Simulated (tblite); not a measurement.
**CH4BrSi (SMILES C[SiH]Br): GFN2-xTB**

Aim: the vertical ionisation energy of CH4BrSi at GFN2-xTB, from 2 runs. The job is set up through a Python script.

The results are computed with tblite 0.8.0.

21 further runs of the same task are left out: 21 set aside as unsound or not needed.

## Step 1: The molecule

CH4BrSi has 7 atoms, charge 0, and is taken as a doublet. SMILES: `C[SiH]Br`. Geometry: relaxed at GFN2-xTB.

Bond lengths: C1–Si2 1.894 Å, Si2–Br3 2.251 Å, C1–H4 1.086 Å, C1–H5 1.089 Å, C1–H6 1.087 Å, Si2–H7 1.459 Å. Angles: C1–Si2–Br3 108.3°, C1–Si2–H7 114.4°, Br3–Si2–H7 104.7°, Si2–C1–H4 111.0°, Si2–C1–H5 110.3°, Si2–C1–H6 111.6°, H4–C1–H5 108.0°, H4–C1–H6 108.1°, H5–C1–H6 107.7°.

## Step 2: Energy and forces at GFN2-xTB

The input, calc.py:

```python
# GFN2-xTB energy and gradient
import json
import numpy as np
from tblite.interface import Calculator

symbols = ["C", "Si", "Br", "H", "H", "H", "H"]
numbers = np.array([6, 14, 35, 1, 1, 1, 1])
positions = np.array([  # bohr
    [-1.260315, 0.861243, -0.653807],
    [1.974159, -0.607339, -0.208985],
    [1.465898, -4.474871, 1.488311],
    [-1.109080, 2.752348, -1.436135],
    [-2.236170, 0.996320, 1.153508],
    [-2.432531, -0.258269, -1.915823],
    [3.598020, 0.730587, 1.572914],
])

tb = Calculator("GFN2-xTB", numbers, positions, charge=0, uhf=1)
tb.set("accuracy", 0.1)
tb.add("spin-polarization", 1.0)
result = tb.singlepoint()

print(f"E(total): {result.get('energy') * 627.5095:.8f} kcal/mol")
eps = np.atleast_2d(result.get("orbital-energies")) * 27.211386
occ = np.atleast_2d(result.get("orbital-occupations"))
filled = occ.sum(axis=0) if eps.shape[0] == 1 else occ[0]
homo = np.nonzero(filled > 0.5)[0].max()
print(f"HOMO {eps[0, homo]:.4f} eV")
if homo + 1 < eps.shape[1]:
    print(f"LUMO {eps[0, homo + 1]:.4f} eV, gap {eps[0, homo + 1] - eps[0, homo]:.4f} eV")
mu = result.get("dipole") * 2.541746
print(f"|mu|: {np.linalg.norm(mu):.4f} D, components " + " ".join(f"{c:.4f}" for c in mu))
q = result.get("charges")
g = result.get("gradient")
print("atom     charge      dE/dx        dE/dy        dE/dz   (Eh/bohr)")
for i, s in enumerate(symbols):
    print(f"{s:<2}{i + 1:<3} {q[i]:9.4f} {g[i, 0]:12.7f} {g[i, 1]:12.7f} {g[i, 2]:12.7f}")
print(f"gradient norm {np.linalg.norm(g):.6f} Eh/bohr")
out = {k: np.asarray(result.get(k)).tolist() for k in ("energy", "gradient", "charges", "dipole", "orbital-energies", "orbital-occupations")}
out.update(symbols=symbols, positions=(positions * 0.529177210903).tolist())
json.dump(out, open("results.json", "w"))
```

Started as:

```bash
$ python calc.py
```

The log of the run:

```text
------------------------------------------------------------
  cycle        total energy    energy error   density error
------------------------------------------------------------
      1     -9.839788165061  -9.9193631E+00   2.7586918E-01
      2     -9.957476841667  -1.1768868E-01   1.2612268E-01
      3     -9.971663425723  -1.4186584E-02   8.2088711E-02
      4     -9.976142350309  -4.4789246E-03   2.7972981E-02
      5     -9.977432175584  -1.2898253E-03   1.6235252E-02
      6     -9.978219207776  -7.8703219E-04   1.1984633E-02
      7     -9.978299746365  -8.0538588E-05   8.2628803E-03
      8     -9.978570665935  -2.7091957E-04   4.0585015E-03
      9     -9.978598253229  -2.7587294E-05   1.6338754E-03
     10     -9.978599892382  -1.6391527E-06   4.7810016E-04
     11     -9.978600380488  -4.8810570E-07   1.4053152E-04
     12     -9.978600387982  -7.4947284E-09   3.3538363E-05
     13     -9.978600389925  -1.9425634E-09   1.8274203E-05
     14     -9.978600390352  -4.2748916E-10   8.1007511E-06
     15     -9.978600390440  -8.8173024E-11   3.9366499E-06
     16     -9.978600390467  -2.6156854E-11   1.9798935E-06
------------------------------------------------------------

 total:                                   0.011 sec
E(total): -6261.66654172 kcal/mol
HOMO -8.8685 eV
LUMO -5.6588 eV, gap 3.2097 eV
|mu|: 4.9527 D, components -0.0085 4.6855 -1.6049
atom     charge      dE/dx        dE/dy        dE/dz   (Eh/bohr)
C 1     -0.1787   -0.0003047    0.0001974    0.0001662
Si2      0.4134    0.0003206   -0.0007236   -0.0012393
Br3     -0.2664   -0.0000064    0.0001178    0.0002131
H 4      0.0221   -0.0000273    0.0000737   -0.0000284
H 5      0.0332   -0.0000663   -0.0000017    0.0001115
H 6      0.0406   -0.0000128    0.0000204   -0.0000047
H 7     -0.0642    0.0000969    0.0003160    0.0007817
gradient norm 0.001768 Eh/bohr
```

It took 0.28 s on 1 thread of Intel Xeon at 2.70GHz, shared host.

## Step 3: The singlet cation

The input, calc.py:

```python
import json
import numpy as np
from tblite.interface import Calculator
from tblite.interface import symbols_to_numbers

geometry = """
C     -0.666930     0.455750    -0.345980
Si     1.044680    -0.321390    -0.110590
Br     0.775720    -2.368000     0.787580
H     -0.586900     1.456480    -0.759970
H     -1.183330     0.527230     0.610410
H     -1.287240    -0.136670    -1.013810
H      1.903990     0.386610     0.832350
"""
lines = [l.split() for l in geometry.strip().splitlines()]
symbols = [l[0] for l in lines]
numbers = np.array(symbols_to_numbers(symbols))
positions = np.array([l[1:4] for l in lines], float) / 0.5291772

calc = Calculator("GFN2-xTB", numbers, positions, charge=1, uhf=0)
calc.set("verbosity", 0)
calc.set("accuracy", 0.1)
calc.add("spin-polarization", 1.0)
res = calc.singlepoint()

print(f"E(total): {res.get('energy') * 27.211386:.8f} eV")
eps = np.atleast_2d(res.get("orbital-energies")) * 27.211386
occ = np.atleast_2d(res.get("orbital-occupations"))
filled = occ.sum(axis=0) if eps.shape[0] == 1 else occ[0]
homo = np.nonzero(filled > 0.5)[0].max()
print("  MO   occupation   energy/eV")
for i in range(max(0, homo - 4), min(eps.shape[1], homo + 5)):
    print(f"{i + 1:4d} {filled[i]:10.4f} {eps[0, i]:12.4f}")
mu = res.get("dipole") * 2.541746
print(f"dipole: {np.linalg.norm(mu):.4f} D, components " + " ".join(f"{c:.4f}" for c in mu))
q = res.get("charges")
g = res.get("gradient")
print("atom     charge      dE/dx        dE/dy        dE/dz   (Eh/bohr)")
for i, s in enumerate(symbols):
    print(f"{s:<2}{i + 1:<3} {q[i]:9.4f} {g[i, 0]:12.7f} {g[i, 1]:12.7f} {g[i, 2]:12.7f}")
print(f"gradient norm {np.linalg.norm(g):.6f} Eh/bohr")
out = {k: np.asarray(res.get(k)).tolist() for k in ("energy", "gradient", "charges", "dipole", "orbital-energies", "orbital-occupations")}
out.update(symbols=symbols, positions=(positions * 0.529177210903).tolist())
json.dump(out, open("results.json", "w"))
```

Started as:

```bash
$ python calc.py
```

The log of the run:

```text
E(total): -259.69741028 eV
  MO   occupation   energy/eV
   5     1.0000     -18.7160
   6     1.0000     -18.1759
   7     1.0000     -17.9847
   8     1.0000     -17.1889
   9     1.0000     -17.0017
  10     0.0000     -14.8271
  11     0.0000     -11.9787
  12     0.0000     -11.3925
  13     0.0000      -9.9097
dipole: 4.2922 D, components 3.8539 0.7769 -1.7225
atom     charge      dE/dx        dE/dy        dE/dz   (Eh/bohr)
C 1     -0.2098   -0.0119100    0.0017655    0.0134734
Si2      0.6243    0.0266863    0.0089695   -0.0455543
Br3      0.0209   -0.0069071   -0.0101855    0.0145364
H 4      0.1469    0.0026207   -0.0042711    0.0021138
H 5      0.1509   -0.0031865    0.0019463   -0.0013393
H 6      0.1601    0.0044022    0.0014145    0.0029420
H 7      0.1067   -0.0117057    0.0003606    0.0138281
gradient norm 0.062935 Eh/bohr
```

Wall time 0.19 s (1 thread of Intel Xeon at 2.70GHz, shared host).

## Step 4: Results

Level: GFN2-xTB.

| quantity | value |
| --- | --- |
| doublet CH4BrSi: total energy | -9.97860 Eh |
| doublet CH4BrSi: dipole moment | 4.95 D |
| doublet CH4BrSi: HOMO energy (as the program lists it) | -8.87 eV |
| doublet CH4BrSi: LUMO energy (as the program lists it) | -5.66 eV |
| doublet CH4BrSi: largest force on an atom | 0.076 eV/Å |
| singlet cation: total energy | -9.54370 Eh |
| singlet cation: HOMO energy | -17.00 eV |
| singlet cation: LUMO energy | -14.83 eV |
| singlet cation: HOMO–LUMO gap | 2.17 eV |
| singlet cation: largest force on an atom | 2.754 eV/Å |
| vertical ionisation energy (to the singlet cation) | 11.834 eV |

In words: The vertical ionisation energy comes to 11.83 eV (273 kcal/mol). Only the singlet of the ionised species was computed; a triplet could lie lower. No empirical shift is applied, and without it xTB methods put this difference several eV too high. Mulliken charges (singlet cation) run from -0.21 on C1 to +0.62 on Si2.
